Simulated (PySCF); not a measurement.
# C₄H₁₁AlO: runs on many settings, part 2 of 2

PySCF 2.14.0. Atoms count from 0. Earlier steps stand in the parts before.

### Step 6. Nuclear shieldings: CAM-B3LYP/def2-SVPD

Job settings and geometry (Å):

```
{"job": {"kind": "nmr", "xc": "CAM-B3LYP", "basis": "def2-SVPD", "pop": true, "scf": {"guess": "vsap", "level_shift": 0.2}}, "charge": 0, "multiplicity": 1}
Al     2.344580     0.255793    -0.246478
O      0.654054    -0.256186     0.347200
C     -0.140473     0.810079     0.828082
C     -1.313698     0.845334    -0.144708
C     -1.520013    -0.641039    -0.482277
C     -0.231492    -1.313852     0.022339
H      1.953337     1.381191    -1.289580
H      2.766181    -1.163182    -0.784397
H      2.892366     0.763407     1.143118
H     -0.466471     0.597072     1.853311
H      0.478027     1.709368     0.814572
H     -1.021306     1.398879    -1.036586
H     -2.199094     1.306555     0.286217
H     -1.652913    -0.786614    -1.551938
H     -2.390771    -1.047806     0.029899
H     -0.424163    -1.909963     0.922665
H      0.264850    -1.937006    -0.721349
```

Method: GIAO CAM-B3LYP/def2-SVPD NMR shielding, non-relativistic, gas phase.

Standard output:

```text
final grid: 127024 points
cycle   1  E = -471.2713399250  dE =  2.725e+00  |g| = 4.028e+00  |ddm| = 1.553e+02
cycle   2  E = -462.9137813802  dE =  8.358e+00  |g| = 6.558e+00  |ddm| = 1.555e+02
cycle   3  E = -475.8219503391  dE = -1.291e+01  |g| = 1.445e+00  |ddm| = 9.312e+00
cycle   4  E = -476.2566403583  dE = -4.347e-01  |g| = 4.948e-01  |ddm| = 2.778e+00
cycle   5  E = -476.3112193893  dE = -5.458e-02  |g| = 2.749e-01  |ddm| = 1.036e+00
cycle   6  E = -476.3268745782  dE = -1.566e-02  |g| = 7.544e-02  |ddm| = 4.280e-01
cycle   7  E = -476.3287760935  dE = -1.902e-03  |g| = 1.840e-02  |ddm| = 1.891e-01
cycle   8  E = -476.3289177371  dE = -1.416e-04  |g| = 7.288e-03  |ddm| = 5.713e-02
cycle   9  E = -476.3289338350  dE = -1.610e-05  |g| = 2.970e-03  |ddm| = 2.127e-02
cycle  10  E = -476.3289368938  dE = -3.059e-06  |g| = 6.466e-04  |ddm| = 1.182e-02
cycle  11  E = -476.3289372278  dE = -3.340e-07  |g| = 2.283e-04  |ddm| = 4.229e-03
cycle  12  E = -476.3289372791  dE = -5.132e-08  |g| = 7.908e-05  |ddm| = 1.676e-03
cycle  13  E = -476.3289372870  dE = -7.857e-09  |g| = 2.815e-05  |ddm| = 7.050e-04
cycle  14  E = -476.3289372881  dE = -1.126e-09  |g| = 1.144e-05  |ddm| = 2.643e-04
cycle  15  E = -476.3289372882  dE = -1.731e-10  |g| = 4.469e-06  |ddm| = 9.086e-05
level shift removed, Fock matrix diagonalised once more
converged SCF energy = -476.3289372882

GIAO shielding tensors (ppm)
atom      isotropic    diamagn.    paramagn.     s11        s22        s33       span
  0 Al     451.273     803.057    -351.784    430.015    446.866    476.938     46.923
  1 O      295.155     358.322     -63.167    225.129    303.738    356.598    131.468
  2 C      124.320     238.035    -113.715     83.198    114.861    174.901     91.702
  3 C      169.700     229.876     -60.176    144.323    179.960    184.817     40.494
  4 C      170.427     234.258     -63.831    140.595    184.270    186.417     45.822
  5 C      126.231     236.064    -109.832     80.646    115.876    182.172    101.526
  6 H       27.591      33.315      -5.723     24.043     27.049     31.683      7.640
  7 H       27.667      32.340      -4.673     23.980     26.814     32.207      8.227
  8 H       27.510      31.900      -4.390     24.159     26.169     32.202      8.042
  9 H       28.196      27.282       0.914     23.194     27.054     34.341     11.147
 10 H       27.205      33.438      -6.233     22.680     26.949     31.986      9.306
 11 H       29.604      27.708       1.896     25.058     27.522     36.233     11.175
 12 H       30.033      28.788       1.245     25.543     27.331     37.225     11.682
 13 H       29.694      27.769       1.924     25.343     27.200     36.538     11.195
 14 H       29.931      26.044       3.887     25.188     27.614     36.990     11.802
 15 H       27.959      28.102      -0.144     22.471     27.353     34.053     11.582
 16 H       27.222      32.962      -5.740     22.496     26.932     32.239      9.743
```

Run time: 47 s. Hardware: 1 thread of Arm Neoverse V1, shared host; peak memory 1 GiB.

The references, computed at this level on geometries of the same kind, shield at (ppm): ¹H TMS 31.94, ¹³C TMS 193.1, ¹⁷O H2O 339.9. Their shielding less the atom's gives the shift. The references are single molecules in the gas phase, so shifts against H2O, NH3, PH3, H3PO4 or CFCl3 are not on the usual liquid scales and can be off by tens of ppm. Atoms listed in one row are averaged.

```
             atoms                           environment  σ (ppm)  δ (ppm)
            C2, C5                   sp3 CH2 bonded to O    125.3     67.8
            C3, C4                     sp3 CH2 in a ring    170.1     23.1
        H6, H7, H8  hydrogen on an aluminium bonded to O    27.59     4.35
 H9, H10, H15, H16    hydrogen on an sp3 CH2 bonded to O    27.65     4.30
H11, H12, H13, H14      hydrogen on an sp3 CH2 in a ring    29.82     2.13
               Al0            aluminium bonded to O, 3 H    451.3        –
                O1        donor oxygen of a Lewis adduct    295.2     44.8
```

The run also stored atomic charges by several schemes (e):

```
 atoms    IAO  Hirshfeld  ESP fit
   Al0   0.51       0.29     0.75
    O1  -0.33      -0.06    -0.20
C2, C5  -0.04       0.04     0.02
C3, C4  -0.27      -0.06    -0.03
```

Mulliken charges and Mayer bond orders break down with diffuse functions, so they are left out here.

With diffuse functions Mulliken charges and Mayer bond orders lose their meaning; the other schemes are steadier.

Ring of atoms O1, C2, C3, C4, C5: NICS(0) -7.2, NICS(1) -2.9, NICS(1)zz -5.2 ppm (means of both faces). The ring holds saturated atoms, so no π current runs round it: these values come from its σ bonds, any local π bonds and neighbouring rings, and say nothing of aromaticity.

### Step 7. Comparing the runs: electronic excitations

Excitations and ground-state properties, with basis size and wall time:

```
                     run  lowest singlet (eV)  brightest (eV)      f  gap (eV)  α (Å³)  μ (D)  functions   time
          PBE0/def2-SVPD                 6.23            8.08  0.103      7.27   11.90   5.74        215   39 s
wB97X-D/6-31G in benzene                 7.00            7.00  0.012     11.69   10.41   6.43         80  9.4 s
```

### Step 8. Outcome

The summary covers parts 1 to 2.

| quantity | value |
| --- | --- |
| largest coupling of the table (PBE0/aug-cc-pVDZ) | ¹J(Al,H) Al0–H6, 182.8 Hz (mean over like pairs) |
| lowest singlet (PBE0/def2-SVPD) | 6.23 eV (199 nm), f = 0.018 |
| brightest single state of those computed | state 14, 8.08 eV, f = 0.103 |
| ¹³C shifts against TMS (CAM-B3LYP/def2-SVPD, means over atoms taken as alike) | 67.8, 23.1 ppm |
| ¹H shifts against TMS (CAM-B3LYP/def2-SVPD, means over atoms taken as alike) | 4.35, 4.30, 2.13 ppm |
| ¹⁷O shifts against H2O (CAM-B3LYP/def2-SVPD) | 44.8 ppm |
| shieldings of Al (CAM-B3LYP/def2-SVPD) | Al0 451.3 ppm |
| range of the lowest singlet | 6.23 to 7.00 eV |
| property runs in this session | 5, of which 1 failed and 0 gave unsound results |

What this shows: Single values in the summary come from the first sound run of each kind (PBE0/aug-cc-pVDZ; PBE0/def2-SVPD; CAM-B3LYP/def2-SVPD), which need not be the best level. Of the pairs tabulated at PBE0/aug-cc-pVDZ, Al0–H6 (mean over like pairs) couples most strongly (182.8 Hz; Fermi contact 183.8 Hz). Couplings across rotatable bonds belong to this one conformer; where others are populated, the observed values are averages. The first singlet state (HOMO→LUMO 0.85, HOMO→LUMO+1 0.12) lies at 6.23 eV and is weak; of the 25 states computed, the strongest absorption comes from states 16 to 17 together at 8.40 eV. At PBE0/def2-SVPD, states above −ε(HOMO) (7.16 eV) lie where TDDFT describes them poorly and they hang on the basis; the brightest is among them. At CAM-B3LYP/def2-SVPD: Shielding is most anisotropic at O1 (span 131 ppm, paramagnetic term -63 ppm). The lowest singlet runs from 6.23 eV (PBE0/def2-SVPD) to 7.00 eV (wB97X-D/6-31G in benzene), while the orbital gap spans 7.27 to 11.69 eV. Some runs use the Tamm-Dancoff approximation and others full TDDFT, which shifts states apart from functional and basis. The lowest state need not be the same one in every run. The runs solved for a few states only, so the brightest column depends on that window. Couplings from bases without tight functions are rough.
